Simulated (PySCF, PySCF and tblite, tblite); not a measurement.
# C6H12OSi: conformers and averaged spectra, part 2 of 3

PySCF and tblite. Atoms count from 0. Earlier steps stand in the parts before.

## Step 6: Shieldings, conformer 2: WP04/pcSseg-1 in chloroform

The job: settings as JSON, then the geometry in Å.

```
{"job": {"xc": "WP04", "basis": "pcSseg-1", "solvent": "chloroform", "kind": "nmr", "pop": false}, "charge": 0, "multiplicity": 1}
Si    -3.035159    -0.064929    -0.152636
O     -1.557595     0.294551    -0.710220
C     -0.320409     0.186772    -0.115142
C      0.253576    -1.208751     0.041532
C      1.764869    -0.996818     0.196106
C      2.083363     0.323010    -0.525709
C      0.801537     1.123051    -0.454223
C      0.119459     1.209939     0.889042
H     -3.820572     0.341473    -1.306710
H     -3.161760    -1.491997     0.159423
H     -3.353851     0.691304     1.062183
H     -0.180956    -1.736626     0.891739
H      0.023966    -1.772710    -0.864794
H      2.332646    -1.828991    -0.217400
H      2.021812    -0.914331     1.252242
H      2.331667     0.137898    -1.572434
H      2.925129     0.840799    -0.063352
H      0.666724     1.935138    -1.152702
H      0.644553     0.894297     1.776625
H     -0.544149     2.047601     1.041993
```

Standard output:

```text
coarse grid: 16672 points
cycle   1  E = -611.0525997081  dE =  1.027e+00  |g| = 1.060e+00  |ddm| = 4.116e+00
cycle   2  E = -610.6726789163  dE =  3.799e-01  |g| = 1.718e+00  |ddm| = 2.463e+00
cycle   3  E = -611.2599606662  dE = -5.873e-01  |g| = 2.313e-01  |ddm| = 1.926e+00
cycle   4  E = -611.2688227343  dE = -8.862e-03  |g| = 9.543e-02  |ddm| = 2.467e-01
cycle   5  E = -611.2709373232  dE = -2.115e-03  |g| = 1.320e-02  |ddm| = 9.172e-02
cycle   6  E = -611.2709687536  dE = -3.143e-05  |g| = 5.190e-03  |ddm| = 1.722e-02
cycle   7  E = -611.2709747944  dE = -6.041e-06  |g| = 1.074e-03  |ddm| = 4.761e-03
final grid: 154848 points
cycle   8  E = -611.3572448410  dE = -1.017e-04  |g| = 1.065e-02  |ddm| = 5.625e-02
cycle   9  E = -611.3572135680  dE =  3.127e-05  |g| = 1.643e-02  |ddm| = 2.098e-02
cycle  10  E = -611.3572697411  dE = -5.617e-05  |g| = 1.643e-03  |ddm| = 1.327e-02
cycle  11  E = -611.3572702334  dE = -4.923e-07  |g| = 4.246e-04  |ddm| = 1.611e-03
cycle  12  E = -611.3572702679  dE = -3.447e-08  |g| = 9.582e-05  |ddm| = 4.608e-04
cycle  13  E = -611.3572702695  dE = -1.629e-09  |g| = 3.401e-05  |ddm| = 1.195e-04
cycle  14  E = -611.3572702698  dE = -2.583e-10  |g| = 5.916e-06  |ddm| = 3.142e-05
converged SCF energy = -611.3572702698

GIAO shielding tensors (ppm)
atom      isotropic    diamagn.    paramagn.     s11        s22        s33       span
  0 Si     387.358     882.540    -495.182    353.621    358.252    450.200     96.579
  1 O      289.987     400.685    -110.698    226.428    308.724    334.809    108.382
  2 C      104.134     248.122    -143.988     57.155     79.781    175.466    118.310
  3 C      137.725     250.124    -112.399    113.116    141.503    158.556     45.439
  4 C      148.237     251.381    -103.144    121.872    157.154    165.685     43.813
  5 C      142.651     248.768    -106.117    119.034    149.844    159.074     40.040
  6 C      146.022     256.771    -110.748    108.392    142.164    187.510     79.118
  7 C      159.079     257.030     -97.951    137.408    154.189    185.641     48.232
  8 H       28.180      30.201      -2.020     24.237     26.199     34.105      9.867
  9 H       27.828      30.779      -2.951     24.200     26.573     32.711      8.511
 10 H       27.916      30.868      -2.952     24.368     26.574     32.805      8.437
 11 H       29.956      32.622      -2.666     25.884     28.648     35.336      9.452
 12 H       29.931      32.465      -2.534     25.582     28.901     35.311      9.729
 13 H       30.347      29.147       1.200     25.890     27.618     37.533     11.644
 14 H       30.814      31.925      -1.112     27.284     27.817     37.341     10.057
 15 H       29.985      30.451      -0.466     25.677     27.504     36.773     11.096
 16 H       30.424      28.833       1.591     26.114     27.616     37.542     11.428
 17 H       30.570      33.318      -2.748     24.707     28.651     38.351     13.644
 18 H       31.557      34.457      -2.900     25.542     30.988     38.141     12.600
 19 H       31.094      33.273      -2.178     26.623     27.883     38.776     12.153
```

Wall time 36 s (1 thread of Arm Neoverse V2, shared host); peak memory 1.1 GiB.

Key values: HOMO -8.32 eV, LUMO -0.92 eV; dipole 1.28 D.

## Step 7: Single-point energy, conformer 2: B3LYP/def2-SVP in chloroform

The job, as its differences from that of step 6:

```diff
@@ -1,2 +1,2 @@
-{"job": {"xc": "WP04", "basis": "pcSseg-1", "solvent": "chloroform", "kind": "nmr", "pop": false}, "charge": 0, "multiplicity": 1}
+{"job": {"xc": "B3LYP", "basis": "def2-SVP", "solvent": "chloroform", "kind": "sp"}, "charge": 0, "multiplicity": 1}
 Si    -3.035159    -0.064929    -0.152636
```

Standard output:

```text
coarse grid: 16672 points
cycle   1  E = -600.0564610366  dE =  1.107e+00  |g| = 7.273e-01  |ddm| = 4.698e+00
cycle   2  E = -599.9171274325  dE =  1.393e-01  |g| = 1.119e+00  |ddm| = 2.203e+00
cycle   3  E = -600.1644077465  dE = -2.473e-01  |g| = 1.211e-01  |ddm| = 1.502e+00
cycle   4  E = -600.1670687007  dE = -2.661e-03  |g| = 4.911e-02  |ddm| = 1.714e-01
cycle   5  E = -600.1676454382  dE = -5.767e-04  |g| = 6.035e-03  |ddm| = 6.309e-02
cycle   6  E = -600.1676524017  dE = -6.963e-06  |g| = 2.543e-03  |ddm| = 1.180e-02
final grid: 154848 points
cycle   7  E = -600.2709109600  dE = -5.957e-05  |g| = 7.490e-03  |ddm| = 5.700e-02
cycle   8  E = -600.2708982931  dE =  1.267e-05  |g| = 1.063e-02  |ddm| = 2.028e-02
cycle   9  E = -600.2709249813  dE = -2.669e-05  |g| = 8.740e-04  |ddm| = 1.238e-02
cycle  10  E = -600.2709251235  dE = -1.422e-07  |g| = 2.825e-04  |ddm| = 1.299e-03
cycle  11  E = -600.2709251384  dE = -1.490e-08  |g| = 5.313e-05  |ddm| = 3.538e-04
cycle  12  E = -600.2709251390  dE = -6.332e-10  |g| = 1.661e-05  |ddm| = 9.161e-05
converged SCF energy = -600.2709251390
```

It took 14 s on 1 thread of Arm Neoverse V2, shared host; peak memory 0.8 GiB.

In short: HOMO -6.85 eV, LUMO 0.72 eV; dipole 1.18 D.

## Step 8: Shieldings, conformer 3: WP04/pcSseg-1 in chloroform

The job: settings as JSON, then the geometry in Å.

```
{"job": {"xc": "WP04", "basis": "pcSseg-1", "solvent": "chloroform", "kind": "nmr", "pop": false}, "charge": 0, "multiplicity": 1}
Si     2.534461     1.149088     0.018222
O      1.787157    -0.288395     0.049892
C      0.444922    -0.594146     0.028885
C     -0.353895    -0.349520     1.303049
C     -1.530196     0.530937     0.860442
C     -1.798145     0.154675    -0.606067
C     -0.447588    -0.283195    -1.141310
C     -0.024593    -1.702407    -0.861508
H      3.913029     0.689513     0.027553
H      2.181876     1.918801    -1.178462
H      2.191994     1.968791     1.185845
H     -0.705936    -1.293260     1.723820
H      0.271089     0.143018     2.046388
H     -1.233575     1.579738     0.913744
H     -2.408503     0.393393     1.490123
H     -2.197160     0.997873    -1.168174
H     -2.519627    -0.663272    -0.665416
H     -0.057660     0.200548    -2.024046
H     -0.757003    -2.398962    -0.480665
H      0.704203    -2.142539    -1.525352
```

Standard output:

```text
coarse grid: 16672 points
cycle   1  E = -611.0461245423  dE =  1.021e+00  |g| = 1.060e+00  |ddm| = 4.101e+00
cycle   2  E = -610.6718446391  dE =  3.743e-01  |g| = 1.711e+00  |ddm| = 2.455e+00
cycle   3  E = -611.2531463177  dE = -5.813e-01  |g| = 2.331e-01  |ddm| = 1.918e+00
cycle   4  E = -611.2622588645  dE = -9.113e-03  |g| = 9.390e-02  |ddm| = 2.485e-01
cycle   5  E = -611.2643194593  dE = -2.061e-03  |g| = 1.312e-02  |ddm| = 8.811e-02
cycle   6  E = -611.2643497208  dE = -3.026e-05  |g| = 5.508e-03  |ddm| = 1.678e-02
cycle   7  E = -611.2643567393  dE = -7.018e-06  |g| = 1.065e-03  |ddm| = 5.203e-03
final grid: 154848 points
cycle   8  E = -611.3515989779  dE = -9.740e-05  |g| = 9.997e-03  |ddm| = 5.711e-02
cycle   9  E = -611.3515739321  dE =  2.505e-05  |g| = 1.497e-02  |ddm| = 1.901e-02
cycle  10  E = -611.3516210669  dE = -4.713e-05  |g| = 1.629e-03  |ddm| = 1.194e-02
cycle  11  E = -611.3516215512  dE = -4.843e-07  |g| = 3.878e-04  |ddm| = 1.603e-03
cycle  12  E = -611.3516215794  dE = -2.819e-08  |g| = 9.985e-05  |ddm| = 4.154e-04
cycle  13  E = -611.3516215812  dE = -1.813e-09  |g| = 3.461e-05  |ddm| = 1.169e-04
cycle  14  E = -611.3516215815  dE = -2.726e-10  |g| = 6.824e-06  |ddm| = 3.530e-05
converged SCF energy = -611.3516215815

GIAO shielding tensors (ppm)
atom      isotropic    diamagn.    paramagn.     s11        s22        s33       span
  0 Si     390.020     882.761    -492.741    354.539    365.037    450.483     95.944
  1 O      290.764     399.403    -108.639    238.260    296.339    337.693     99.432
  2 C      100.613     248.846    -148.233     53.044     84.263    164.533    111.489
  3 C      134.068     250.773    -116.705    106.031    133.810    162.363     56.332
  4 C      138.404     250.307    -111.902    101.145    153.007    161.062     59.917
  5 C      138.439     250.601    -112.162    113.549    139.502    162.266     48.717
  6 C      145.661     256.534    -110.874    100.585    145.410    190.987     90.402
  7 C      143.182     257.748    -114.566    120.673    137.137    171.736     51.064
  8 H       28.229      30.113      -1.884     24.224     26.203     34.262     10.037
  9 H       27.984      31.892      -3.908     24.424     26.852     32.675      8.251
 10 H       27.809      31.529      -3.720     24.380     26.591     32.457      8.077
 11 H       30.156      31.496      -1.340     25.910     28.635     35.923     10.013
 12 H       29.773      32.755      -2.982     26.342     28.339     34.638      8.297
 13 H       29.939      32.970      -3.031     25.818     28.677     35.323      9.504
 14 H       30.435      29.558       0.877     25.704     27.644     37.955     12.251
 15 H       29.853      30.825      -0.972     25.746     27.504     36.309     10.563
 16 H       30.832      30.522       0.310     26.014     29.030     37.452     11.438
 17 H       30.280      34.579      -4.299     25.368     28.002     37.470     12.102
 18 H       31.597      33.375      -1.778     26.309     30.368     38.114     11.804
 19 H       30.626      32.348      -1.722     25.905     27.654     38.321     12.416
```

Wall time 37 s (1 thread of Arm Neoverse V2, shared host); peak memory 1.1 GiB.

In short: HOMO -8.23 eV, LUMO -0.93 eV; dipole 1.48 D.

## Step 9: Single-point energy, conformer 3: B3LYP/def2-SVP in chloroform

The job, as its differences from that of step 8:

```diff
@@ -1,2 +1,2 @@
-{"job": {"xc": "WP04", "basis": "pcSseg-1", "solvent": "chloroform", "kind": "nmr", "pop": false}, "charge": 0, "multiplicity": 1}
+{"job": {"xc": "B3LYP", "basis": "def2-SVP", "solvent": "chloroform", "kind": "sp"}, "charge": 0, "multiplicity": 1}
 Si     2.534461     1.149088     0.018222
```

Standard output:

```text
coarse grid: 16672 points
cycle   1  E = -600.0494778833  dE =  1.101e+00  |g| = 7.288e-01  |ddm| = 4.646e+00
cycle   2  E = -599.9119257589  dE =  1.376e-01  |g| = 1.117e+00  |ddm| = 2.143e+00
cycle   3  E = -600.1576899231  dE = -2.458e-01  |g| = 1.223e-01  |ddm| = 1.453e+00
cycle   4  E = -600.1604382753  dE = -2.748e-03  |g| = 4.830e-02  |ddm| = 1.744e-01
cycle   5  E = -600.1609996336  dE = -5.614e-04  |g| = 5.956e-03  |ddm| = 6.092e-02
cycle   6  E = -600.1610064018  dE = -6.768e-06  |g| = 2.542e-03  |ddm| = 1.116e-02
final grid: 154848 points
cycle   7  E = -600.2648103625  dE = -5.804e-05  |g| = 6.507e-03  |ddm| = 5.943e-02
cycle   8  E = -600.2648011571  dE =  9.205e-06  |g| = 9.101e-03  |ddm| = 1.827e-02
cycle   9  E = -600.2648212415  dE = -2.008e-05  |g| = 7.693e-04  |ddm| = 1.083e-02
cycle  10  E = -600.2648213515  dE = -1.100e-07  |g| = 2.685e-04  |ddm| = 1.209e-03
cycle  11  E = -600.2648213645  dE = -1.296e-08  |g| = 6.028e-05  |ddm| = 3.246e-04
cycle  12  E = -600.2648213653  dE = -8.413e-10  |g| = 1.621e-05  |ddm| = 8.782e-05
converged SCF energy = -600.2648213653
```

Run time: 15 s. Hardware: 1 thread of Arm Neoverse V2, shared host; peak memory 0.8 GiB.

This run: HOMO -6.76 eV, LUMO 0.68 eV; dipole 1.32 D.

## Step 10: Shieldings, conformer 4: WP04/pcSseg-1 in chloroform

The job: settings as JSON, then the geometry in Å.

```
{"job": {"xc": "WP04", "basis": "pcSseg-1", "solvent": "chloroform", "kind": "nmr", "pop": false}, "charge": 0, "multiplicity": 1}
Si     2.819741     0.445106    -0.889492
O      1.224825     0.192074    -1.016534
C      0.280627    -0.114521    -0.062141
C     -0.228793     1.022858     0.813640
C     -1.756601     0.979948     0.663534
C     -2.110349    -0.477212     0.319981
C     -0.872203    -1.029762    -0.361554
C      0.246038    -1.485279     0.541436
H      3.116817     1.596232    -0.030954
H      3.512424    -0.719557    -0.330596
H      3.125026     0.680316    -2.291326
H      0.072691     0.873661     1.852433
H      0.185381     1.969555     0.469724
H     -2.052142     1.624446    -0.165112
H     -2.267342     1.326378     1.561108
H     -2.981476    -0.530476    -0.331351
H     -2.332363    -1.043661     1.227079
H     -0.977500    -1.502107    -1.325983
H      0.051936    -1.584351     1.599330
H      0.938114    -2.212969     0.144604
```

Standard output:

```text
coarse grid: 16672 points
cycle   1  E = -611.0469239095  dE =  1.017e+00  |g| = 1.063e+00  |ddm| = 4.106e+00
cycle   2  E = -610.6624892888  dE =  3.844e-01  |g| = 1.725e+00  |ddm| = 2.465e+00
cycle   3  E = -611.2548558103  dE = -5.924e-01  |g| = 2.348e-01  |ddm| = 1.928e+00
cycle   4  E = -611.2641354293  dE = -9.280e-03  |g| = 9.418e-02  |ddm| = 2.496e-01
cycle   5  E = -611.2662040322  dE = -2.069e-03  |g| = 1.321e-02  |ddm| = 8.832e-02
cycle   6  E = -611.2662351675  dE = -3.114e-05  |g| = 5.437e-03  |ddm| = 1.707e-02
cycle   7  E = -611.2662419532  dE = -6.786e-06  |g| = 1.112e-03  |ddm| = 5.243e-03
final grid: 154848 points
cycle   8  E = -611.3521029337  dE = -8.687e-05  |g| = 1.092e-02  |ddm| = 5.415e-02
cycle   9  E = -611.3520721367  dE =  3.080e-05  |g| = 1.649e-02  |ddm| = 2.079e-02
cycle  10  E = -611.3521292360  dE = -5.710e-05  |g| = 1.742e-03  |ddm| = 1.307e-02
cycle  11  E = -611.3521297953  dE = -5.594e-07  |g| = 3.864e-04  |ddm| = 1.656e-03
cycle  12  E = -611.3521298237  dE = -2.839e-08  |g| = 9.612e-05  |ddm| = 4.316e-04
cycle  13  E = -611.3521298253  dE = -1.602e-09  |g| = 3.835e-05  |ddm| = 1.158e-04
cycle  14  E = -611.3521298257  dE = -3.422e-10  |g| = 5.417e-06  |ddm| = 3.688e-05
converged SCF energy = -611.3521298257

GIAO shielding tensors (ppm)
atom      isotropic    diamagn.    paramagn.     s11        s22        s33       span
  0 Si     388.202     882.666    -494.464    354.910    359.471    450.224     95.314
  1 O      286.678     401.506    -114.828    222.223    300.994    336.817    114.595
  2 C      100.812     247.091    -146.279     52.489     84.139    165.809    113.319
  3 C      133.595     250.509    -116.914    108.006    129.688    163.091     55.085
  4 C      139.467     249.115    -109.648    101.106    155.490    161.806     60.701
  5 C      138.778     250.108    -111.330    114.067    139.403    162.864     48.797
  6 C      143.086     255.855    -112.769     96.582    145.332    187.343     90.761
  7 C      145.919     257.380    -111.461    124.490    138.202    175.064     50.574
  8 H       27.849      30.804      -2.954     24.318     26.570     32.660      8.342
  9 H       27.945      30.815      -2.869     24.327     26.677     32.832      8.505
 10 H       28.216      30.467      -2.252     24.282     26.247     34.118      9.836
 11 H       30.216      32.540      -2.324     26.103     29.009     35.537      9.434
 12 H       29.792      32.655      -2.863     25.389     29.270     34.718      9.329
 13 H       29.833      31.102      -1.268     25.128     28.643     35.728     10.600
 14 H       30.450      28.875       1.575     25.626     27.826     37.897     12.271
 15 H       29.835      29.508       0.327     25.527     27.511     36.468     10.941
 16 H       30.821      30.144       0.677     26.099     29.047     37.318     11.219
 17 H       30.347      33.627      -3.279     24.570     28.631     37.840     13.270
 18 H       31.775      34.119      -2.343     26.684     30.480     38.162     11.478
 19 H       30.606      33.410      -2.804     26.279     27.526     38.012     11.734
```

It took 36 s on 1 thread of Arm Neoverse V2, shared host; peak memory 1.1 GiB.

Key values: HOMO -8.28 eV, LUMO -0.91 eV; dipole 1.17 D.

## Step 11: Single-point energy, conformer 4: B3LYP/def2-SVP in chloroform

The job, as its differences from that of step 10:

```diff
@@ -1,2 +1,2 @@
-{"job": {"xc": "WP04", "basis": "pcSseg-1", "solvent": "chloroform", "kind": "nmr", "pop": false}, "charge": 0, "multiplicity": 1}
+{"job": {"xc": "B3LYP", "basis": "def2-SVP", "solvent": "chloroform", "kind": "sp"}, "charge": 0, "multiplicity": 1}
 Si     2.819741     0.445106    -0.889492
```

Standard output:

```text
coarse grid: 16672 points
cycle   1  E = -600.0500255322  dE =  1.097e+00  |g| = 7.305e-01  |ddm| = 4.653e+00
cycle   2  E = -599.9083922006  dE =  1.416e-01  |g| = 1.126e+00  |ddm| = 2.192e+00
cycle   3  E = -600.1588003895  dE = -2.504e-01  |g| = 1.229e-01  |ddm| = 1.492e+00
cycle   4  E = -600.1615825694  dE = -2.782e-03  |g| = 4.833e-02  |ddm| = 1.747e-01
cycle   5  E = -600.1621435080  dE = -5.609e-04  |g| = 5.950e-03  |ddm| = 6.063e-02
cycle   6  E = -600.1621502466  dE = -6.739e-06  |g| = 2.603e-03  |ddm| = 1.105e-02
final grid: 154848 points
cycle   7  E = -600.2651509264  dE = -5.210e-05  |g| = 7.014e-03  |ddm| = 5.403e-02
cycle   8  E = -600.2651401666  dE =  1.076e-05  |g| = 9.827e-03  |ddm| = 1.920e-02
cycle   9  E = -600.2651634243  dE = -2.326e-05  |g| = 8.113e-04  |ddm| = 1.143e-02
cycle  10  E = -600.2651635473  dE = -1.230e-07  |g| = 2.676e-04  |ddm| = 1.251e-03
cycle  11  E = -600.2651635606  dE = -1.322e-08  |g| = 5.516e-05  |ddm| = 3.321e-04
cycle  12  E = -600.2651635612  dE = -6.544e-10  |g| = 1.730e-05  |ddm| = 8.367e-05
converged SCF energy = -600.2651635612
```

Run time: 14 s. Hardware: 1 thread of Arm Neoverse V2, shared host; peak memory 0.79 GiB.

In short: HOMO -6.81 eV, LUMO 0.74 eV; dipole 1.05 D.

(Part 2 of 3 ends here.)
